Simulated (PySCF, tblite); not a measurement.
# C6H12BNO: geometry, infrared bands and NMR shifts

Wanted: the infrared bands and NMR shifts of C6H12BNO (`C[O+]([BH2-]C1CC1)CC#N`), by calculation.

Programs: tblite 0.8.0 and PySCF 2.14.0, with density-fitted response routines of our own. Each step states its level of theory. These are calculated values for one molecule in the gas phase, unless marked as measured. Atoms are numbered from 0 throughout.

### Step 1. Starting geometry

21 atoms, charge 0, multiplicity 1; geometry from: force field or distance geometry start.

Bonds of the start (Å): C0–O1 1.42, O1–B2 1.53, B2–C3 1.61, C3–C4 1.53, C4–C5 1.52, O1–C6 1.43, C6–C7 1.46, C7–N8 1.16, C5–C3 1.53, C0–H9 1.11, C0–H10 1.12, C0–H11 1.12, B2–H12 1.20, B2–H13 1.19, C3–H14 1.10, C4–H15 1.12, C4–H16 1.12, C5–H17 1.11, C5–H18 1.10, C6–H19 1.12, C6–H20 1.12.

### Step 2. Geometry optimisation with GFN2-xTB

What the job is given:

```
{"job": {"kind": "relax", "xc": "GFN2-xTB", "basis": "xTB"}, "charge": 0, "multiplicity": 1}
C     -1.964200     1.445400     0.212500
O     -1.058500     0.455800    -0.242600
B      0.297800     0.703800     0.410900
C      1.452100    -0.013700    -0.453300
C      2.853100     0.128400     0.136600
C      2.134100    -1.207200     0.217400
C     -1.534100    -0.841200     0.138300
C     -2.576500    -1.285600    -0.783900
N     -3.402400    -1.644400    -1.519100
H     -1.667300     2.454100    -0.142500
H     -2.984100     1.279100    -0.226600
H     -2.079500     1.473300     1.326600
H      0.542800     1.876100     0.407400
H      0.302400     0.358400     1.550600
H      1.407500    -0.050400    -1.551900
H      2.939300     0.655600     1.118000
H      3.666700     0.154500    -0.625500
H      1.804400    -1.473900     1.247300
H      2.525100    -1.967200    -0.481400
H     -0.731500    -1.617500     0.082500
H     -1.935900    -0.866300     1.188400
```

On the command line:

```sh
> OMP_NUM_THREADS=1 python probes_run.py task.json out
```

This one command runs all jobs of the session in turn.

The log of the run:

```text
step      E/eV     max force
  0    -736.72893    2.531
  1    -736.83289    7.804
  2    -737.11492    1.208
  3    -737.17783    0.760
  4    -737.21840    0.411
  5    -737.25551    0.451
  6    -737.27444    0.336
  7    -737.28531    0.214
  8    -737.29218    0.214
  9    -737.29865    0.193
 10    -737.30508    0.175
 11    -737.31163    0.162
 12    -737.31796    0.195
 13    -737.32456    0.240
 14    -737.33235    0.254
 15    -737.34116    0.231
 16    -737.34879    0.219
 17    -737.35366    0.155
 18    -737.35633    0.124
 19    -737.35812    0.117
 20    -737.36021    0.138
 21    -737.36284    0.131
 22    -737.36573    0.139
 23    -737.36817    0.097
 24    -737.36989    0.085
 25    -737.37130    0.099
 26    -737.37288    0.102
 27    -737.37475    0.110
 28    -737.37667    0.094
 29    -737.37832    0.083
 30    -737.37976    0.102
 31    -737.38134    0.109
 32    -737.38322    0.107
 33    -737.38513    0.097
 34    -737.38676    0.096
 35    -737.38816    0.080
 36    -737.38951    0.089
 37    -737.39076    0.074
 38    -737.39171    0.076
 39    -737.39238    0.070
 40    -737.39298    0.059
 41    -737.39359    0.060
 42    -737.39415    0.047
 43    -737.39466    0.066
 44    -737.39523    0.064
 45    -737.39592    0.070
 46    -737.39661    0.068
 47    -737.39717    0.051
 48    -737.39759    0.060
 49    -737.39803    0.051
 50    -737.39849    0.048
 51    -737.39892    0.040
 52    -737.39927    0.037
 53    -737.39961    0.043
 54    -737.39997    0.054
 55    -737.40033    0.054
 56    -737.40064    0.038
 57    -737.40093    0.042
 58    -737.40130    0.045
 59    -737.40185    0.072
 60    -737.40258    0.083
 61    -737.40335    0.065
 62    -737.40400    0.046
 63    -737.40451    0.057
 64    -737.40492    0.059
 65    -737.40520    0.046
 66    -737.40537    0.033
 67    -737.40552    0.035
 68    -737.40573    0.050
 69    -737.40602    0.070
 70    -737.40631    0.045
 71    -737.40650    0.031
 72    -737.40663    0.029
 73    -737.40676    0.039
 74    -737.40697    0.050
 75    -737.40720    0.037
 76    -737.40736    0.026
 77    -737.40747    0.025
 78    -737.40758    0.026
 79    -737.40773    0.030
 80    -737.40789    0.027
 81    -737.40800    0.020
 82    -737.40809    0.021
 83    -737.40818    0.022
 84    -737.40828    0.019
 85    -737.40836    0.015
 86    -737.40840    0.013
 87    -737.40842    0.013
 88    -737.40846    0.012
 89    -737.40849    0.015
 90    -737.40853    0.012
 91    -737.40856    0.014
 92    -737.40859    0.015
 93    -737.40862    0.013
 94    -737.40866    0.014
 95    -737.40869    0.014
 96    -737.40872    0.016
 97    -737.40876    0.015
 98    -737.40880    0.015
 99    -737.40885    0.016
100    -737.40890    0.013
101    -737.40895    0.013
102    -737.40900    0.017
103    -737.40904    0.019
104    -737.40909    0.014
105    -737.40911    0.049
106    -737.40913    0.039
107    -737.40916    0.013
108    -737.40918    0.014
109    -737.40920    0.021
110    -737.40922    0.016
111    -737.40924    0.008
```

Along the way: (not every step is listed)

```
step  energy from step 0 (eV)  largest force (eV/Å)
   0                   0.0000                2.5310
   1                  -0.1040                7.8042
   2                  -0.3860                1.2081
   3                  -0.4489                0.7604
   4                  -0.4895                0.4110
   5                  -0.5266                0.4505
   6                  -0.5455                0.3362
   7                  -0.5564                0.2144
   8                  -0.5633                0.2137
  17                  -0.6247                0.1547
  26                  -0.6440                0.1017
  35                  -0.6592                0.0803
  44                  -0.6663                0.0638
  53                  -0.6707                0.0426
  62                  -0.6751                0.0457
  71                  -0.6776                0.0308
  80                  -0.6790                0.0266
  89                  -0.6796                0.0148
  98                  -0.6799                0.0150
 106                  -0.6802                0.0388
 107                  -0.6802                0.0129
 108                  -0.6803                0.0141
 109                  -0.6803                0.0205
 110                  -0.6803                0.0164
 111                  -0.6803                0.0082
```

Distances of close pairs at the start and the end, largest changes first:

```
  bond  before (Å)  after (Å)  change (Å)
 O1–B2       1.526      1.697      +0.171
C4–H15       1.117      1.079      -0.038
C4–H16       1.115      1.080      -0.035
C5–H17       1.114      1.082      -0.032
C0–H10       1.123      1.093      -0.030
C0–H11       1.120      1.095      -0.026
 C4–C5       1.519      1.495      -0.024
C6–H20       1.125      1.102      -0.023
```

The next job starts from the end point, and lists it.

### Step 3. Infrared spectrum with GFN2-xTB

What the job is given:

```
{"job": {"kind": "ir", "xc": "GFN2-xTB", "basis": "xTB"}, "charge": 0, "multiplicity": 1}
C     -2.133101     1.388354     0.237636
O     -1.084569     0.541467    -0.201734
B      0.421138     0.984045     0.444365
C      1.480085     0.072001    -0.332400
C      2.887083    -0.070645     0.179883
C      1.970896    -1.251149     0.203438
C     -1.355250    -0.829928     0.045861
C     -2.471577    -1.308211    -0.741941
N     -3.359934    -1.672775    -1.360880
H     -1.856295     2.403068    -0.038291
H     -3.068614     1.111670    -0.255803
H     -2.255545     1.334166     1.324127
H      0.475296     2.132813     0.156596
H      0.324768     0.765801     1.611733
H      1.416936     0.111555    -1.418302
H      3.128916     0.399451     1.120950
H      3.703116    -0.067245    -0.527934
H      1.613424    -1.582785     1.169048
H      2.164977    -2.062144    -0.486758
H     -0.447166    -1.377136    -0.233142
H     -1.563502    -1.005429     1.113443
```

The log of the run:

```text
mode    cm-1     km/mol
  1      55.4      8.87
  2      67.4      3.19
  3      84.4      2.31
  4     144.1     13.57
  5     154.4      9.66
  6     201.8      1.50
  7     229.1      1.90
  8     263.1      1.88
  9     326.0      5.67
 10     346.5      2.17
 11     382.6      8.85
 12     399.4      6.97
 13     460.7     59.64
 14     612.6     46.19
 15     783.5      6.03
 16     806.0      2.63
 17     845.0      7.00
 18     862.2      6.31
 19     896.8     48.30
 20     918.2     16.49
 21     951.0      5.37
 22     966.8     11.95
 23     996.0     10.79
 24    1030.9      3.69
 25    1060.2    139.39
 26    1070.7      2.09
 27    1075.2      8.48
 28    1079.2     77.04
 29    1085.9     11.10
 30    1117.7     11.23
 31    1137.5      0.56
 32    1147.1     22.12
 33    1176.1      0.32
 34    1207.6      7.45
 35    1223.8     79.39
 36    1258.1      1.40
 37    1280.1     13.08
 38    1361.9      8.14
 39    1396.4     21.03
 40    1402.2      1.71
 41    1447.0      1.67
 42    1457.0      8.67
 43    1465.4     11.59
 44    1489.7      3.88
 45    2407.7    174.08
 46    2445.8    197.05
 47    2508.1    196.22
 48    2866.1     12.21
 49    2936.1     51.32
 50    2955.3     21.57
 51    2979.0     18.20
 52    2989.3     69.31
 53    3051.3     44.36
 54    3052.7      3.86
 55    3059.9     31.36
 56    3078.7     69.49
 57    3095.6     69.50
```

Which atoms move in the most intense modes:

```
cm⁻¹  km/mol                        atoms
1060   139.4  H13 28 %, H12 24 %, B2 12 %
1079    77.0            O1 11 %, H13 11 %
1224    79.4  H12 42 %, H13 42 %, B2 13 %
2408   174.1             C7 60 %, N8 40 %
2446   197.1                     H13 93 %
2508   196.2                     H12 93 %
3079    69.5           H16 77 %, H15 11 %
3096    69.5                     H15 79 %
```

### Step 4. Nuclear shieldings: PBE0/pcSseg-1

Same as in step 3 but for these lines:

```diff
@@ -1,2 +1,2 @@
-{"job": {"kind": "ir", "xc": "GFN2-xTB", "basis": "xTB"}, "charge": 0, "multiplicity": 1}
+{"job": {"kind": "nmr", "xc": "PBE0", "basis": "pcSseg-1"}, "charge": 0, "multiplicity": 1}
 C     -2.133101     1.388354     0.237636
```

With the program's defaults for keys left out, this is: GIAO PBE0/pcSseg-1 NMR shielding, non-relativistic, gas phase.

The log of the run:

```text
coarse grid: 17192 points
cycle   1  E = -389.9252871564  dE =  1.211e+00  |g| = 6.090e-01  |ddm| = 3.971e+00
cycle   2  E = -389.7509206258  dE =  1.744e-01  |g| = 1.092e+00  |ddm| = 1.461e+00
cycle   3  E = -390.0111318673  dE = -2.602e-01  |g| = 2.069e-01  |ddm| = 9.227e-01
cycle   4  E = -390.0199196144  dE = -8.788e-03  |g| = 6.625e-02  |ddm| = 1.951e-01
cycle   5  E = -390.0208161473  dE = -8.965e-04  |g| = 1.745e-02  |ddm| = 5.986e-02
cycle   6  E = -390.0208710871  dE = -5.494e-05  |g| = 5.671e-03  |ddm| = 1.395e-02
cycle   7  E = -390.0208766242  dE = -5.537e-06  |g| = 1.391e-03  |ddm| = 4.706e-03
final grid: 165120 points
cycle   8  E = -390.0840292233  dE = -4.864e-05  |g| = 1.539e-02  |ddm| = 3.995e-02
cycle   9  E = -390.0839834591  dE =  4.576e-05  |g| = 2.233e-02  |ddm| = 2.362e-02
cycle  10  E = -390.0840753270  dE = -9.187e-05  |g| = 2.084e-03  |ddm| = 1.377e-02
cycle  11  E = -390.0840762906  dE = -9.635e-07  |g| = 5.185e-04  |ddm| = 2.037e-03
cycle  12  E = -390.0840763319  dE = -4.136e-08  |g| = 2.932e-04  |ddm| = 5.381e-04
cycle  13  E = -390.0840763488  dE = -1.691e-08  |g| = 6.552e-05  |ddm| = 2.147e-04
cycle  14  E = -390.0840763498  dE = -9.646e-10  |g| = 1.212e-05  |ddm| = 5.452e-05
converged SCF energy = -390.0840763498

GIAO shielding tensors (ppm)
atom      isotropic    diamagn.    paramagn.     s11        s22        s33       span
  0 C      121.960     244.647    -122.687     86.627     94.505    184.749     98.123
  1 O      300.607     400.641    -100.034    264.961    303.075    333.785     68.823
  2 B       87.434     189.065    -101.632     54.940     77.374    129.986     75.046
  3 C      182.512     250.141     -67.629    145.855    179.596    222.086     76.231
  4 C      184.863     255.761     -70.898    159.283    179.021    216.285     57.002
  5 C      177.637     252.288     -74.651    143.328    175.658    213.924     70.596
  6 C      126.295     247.460    -121.165     99.480    105.458    173.946     74.466
  7 C       68.000     260.410    -192.410    -45.791    -44.921    294.713    340.504
  8 N      -52.705     339.473    -392.178   -238.771   -197.616    278.271    517.042
  9 H       27.507      28.838      -1.331     23.366     25.470     33.686     10.321
 10 H       27.547      28.169      -0.622     22.970     26.230     33.441     10.471
 11 H       28.433      28.605      -0.172     24.867     25.977     34.455      9.588
 12 H       27.976      32.658      -4.681     23.148     29.064     31.717      8.569
 13 H       29.269      33.322      -4.053     24.067     30.881     32.859      8.792
 14 H       31.794      33.491      -1.698     25.424     29.228     40.729     15.305
 15 H       31.625      31.815      -0.190     25.306     28.541     41.029     15.723
 16 H       31.147      30.769       0.379     25.078     26.725     41.638     16.560
 17 H       31.882      32.328      -0.446     27.367     28.209     40.071     12.704
 18 H       31.209      30.931       0.278     26.078     26.703     40.845     14.767
 19 H       25.489      31.513      -6.024     17.360     26.401     32.705     15.345
 20 H       28.190      29.689      -1.499     24.405     28.094     32.072      7.667
```

It took 2.5 min on 1 thread of Intel Xeon at 2.50GHz, shared host; peak memory 1 GiB.

The references, computed at this level on geometries of the same kind, shield at (ppm): ¹H TMS 31.72, ¹³C TMS 186.9, ¹⁵N NH3 267.7, ¹⁷O H2O 336.1, ¹¹B BF3·OEt2 100.1. Their shielding less the atom's gives the shift. The references are single molecules in the gas phase, so shifts against H2O, NH3, PH3, H3PO4 or CFCl3 are not on the usual liquid scales and can be off by tens of ppm. Atoms listed in one row are averaged.

```
       atoms                                         environment  σ (ppm)  δ (ppm)  δ scaled to CDCl3
          C7                                      nitrile carbon     68.0    118.9              114.2
          C0                           methyl carbon bonded to O    122.0     65.0               61.5
          C6                 sp3 CH2 bonded to O, α to a nitrile    126.3     60.6               57.3
      C4, C5                          three-membered-ring carbon    181.2      5.7                3.6
          C3                          three-membered-ring carbon    182.5      4.4                2.4
    H19, H20  hydrogen on an sp3 CH2 bonded to O, α to a nitrile    26.84     4.88               4.70
H9, H10, H11             hydrogen on a methyl carbon bonded to O    27.83     3.89               3.77
    H12, H13                  hydrogen on a boron bonded to C, O    28.62     3.09                  –
    H16, H18            hydrogen on a three-membered-ring carbon    31.18     0.54               0.61
    H15, H17            hydrogen on a three-membered-ring carbon    31.75    -0.04               0.07
         H14            hydrogen on a three-membered-ring carbon    31.79    -0.08               0.03
          O1                      donor oxygen of a Lewis adduct    300.6     35.5                  –
          B2                           boron bonded to C, O, 2 H     87.4     12.6                  –
          N8                                    nitrile nitrogen    -52.7    320.4                  –
```

The scaled column applies a straight-line fit of computed shieldings to shifts measured in CDCl3 (root-mean-square error 0.16 ppm for H, 1.9 ppm for C).

The run also stored atomic charges by several schemes (e):

```
 atoms  Mulliken    IAO  Hirshfeld  ESP fit
    C0     -0.04  -0.22      -0.01    -0.35
    O1     -0.53  -0.17       0.03     0.01
    B2      0.27  -0.14       0.00    -0.20
    C3     -0.50  -0.26      -0.12     0.18
C4, C5     -0.22  -0.29      -0.09    -0.35
    C6      0.07  -0.09       0.05    -0.24
    C7      0.04   0.13       0.09     0.44
    N8     -0.22  -0.21      -0.19    -0.45
```

Mayer bond orders: C0–O1 0.84, O1–B2 0.38, B2–C3 0.89, C3–C4 0.97, C4–C5 0.99, O1–C6 0.84, C6–C7 1.01, C7–N8 3.04, C5–C3 0.95.

Ring of atoms C3, C4, C5: NICS(0) -44.6, NICS(1) -8.6, NICS(1)zz -23.4 ppm (means of both faces).

In rings of three or four atoms NICS is ruled by the nearby σ bonds, so it says little on aromaticity.

Orbitals, density, ELF and potential are computed afterwards from the orbital file.

Frontier orbitals at PBE0/pcSseg-1, with the share of their density that lies nearest to each atom:

```
orbital  energy (eV)                     lies on
   HOMO        -7.64  C5 26 %; C3 20 %; H12 18 %
   LUMO        -0.64   N8 31 %; C7 25 %; O1 10 %
```

ELF in a plane through or near 9 of the atoms.

Ten even steps from ' ' (0.00) to '@' (1.00):
```
                                                        
                                                        
                                                        
                      ..**%%**..                        
                      **@@@@@@--  --@@@@==              
                      **@@@@@@++  %%@@@@**              
              ....    --@@@@@@--  %%@@@@==              
          ..::====::--====--++....==**++****++..        
      ..==****++**%%##@@%%..==%%##%%--##@@@@@@##        
      --%%@@@@::..%%::::%%++++##****==##@@@@@@++        
      ::**%%%%++++**====**::..**##**....--==::          
          ..::--==++%%##::  ==========--::              
            ..**@@%%**--  ++@@%%**%%**++##++--::        
            --@@@@@@##..  **@@##==##::::%%##**==..      
            ==@@@@@@**    ..==  ..++##%%==##%%##--      
            ..##@@%%::          ..==**##**%%%%##::      
                                  ::--++######==        
                                      ..::--::          
                                                        
                                                        
```
The map spans 12.5 Å across and 10.0 Å up, centred on the molecule. Atoms in the plane (x, y in Å): C0 (2.3, 1.1), O1 (1.2, 0.3), C3 (-1.4, 0.1), C4 (-2.9, 0.3), C7 (2.3, -1.8), H9 (2.2, 2.0), H10 (3.2, 0.6), H12 (-0.2, 2.1), H18 (-2.4, -1.8).

On the surface of density 0.002 e/bohr³ the electrostatic potential runs from -1.33 V near N8 to 1.75 V near H20.

### Step 5. What came out

| quantity | value |
| --- | --- |
| strongest single infrared mode (GFN2-xTB) | 2446 cm⁻¹, 197 km/mol |
| zero-point energy (GFN2-xTB) | 107.4 kcal/mol |
| ¹³C shifts against TMS (PBE0/pcSseg-1, means over atoms taken as alike) | 118.9, 65.0, 60.6, 5.7, 4.4 ppm |
| ¹H shifts against TMS (PBE0/pcSseg-1, means over atoms taken as alike) | 4.88, 3.89, 3.09, 0.54, -0.04, -0.08 ppm |
| ¹⁷O shifts against H2O (PBE0/pcSseg-1) | 35.5 ppm |
| ¹¹B shifts against BF3·OEt2 (PBE0/pcSseg-1) | 12.6 ppm |
| ¹⁵N shifts against NH3 (PBE0/pcSseg-1) | 320.4 ppm |
| surface potential, least and greatest | -1.33 V and 1.75 V |

**Reading.** Over 111 steps the energy fell by 0.680 eV; of the close pairs, O1–B2 changed most, 1.526 to 1.697 Å. No mode is imaginary among the 57: a minimum at this level. The strongest single mode, at 2446 cm⁻¹, moves mainly H13. Unscaled tight-binding wavenumbers are off by several per cent, some by more. Its intensities can rank the bands wrongly. The most deshielded carbon is C7 (nitrile carbon), at 118.9 ppm: typical of a nitrile. The most deshielded hydrogen is H19, H20 (mean) (hydrogen on an sp3 CH2 bonded to O, α to a nitrile), at 4.88 ppm: its carbon carries O, an electronegative neighbour. At PBE0/pcSseg-1: The largest span, 517 ppm, is at N8, where the paramagnetic term is -392 ppm. At PBE0/pcSseg-1, counted by nearest atom on the grid, the HOMO lies on C5 26 %; C3 20 %, the LUMO on N8 31 %; C7 25 %.
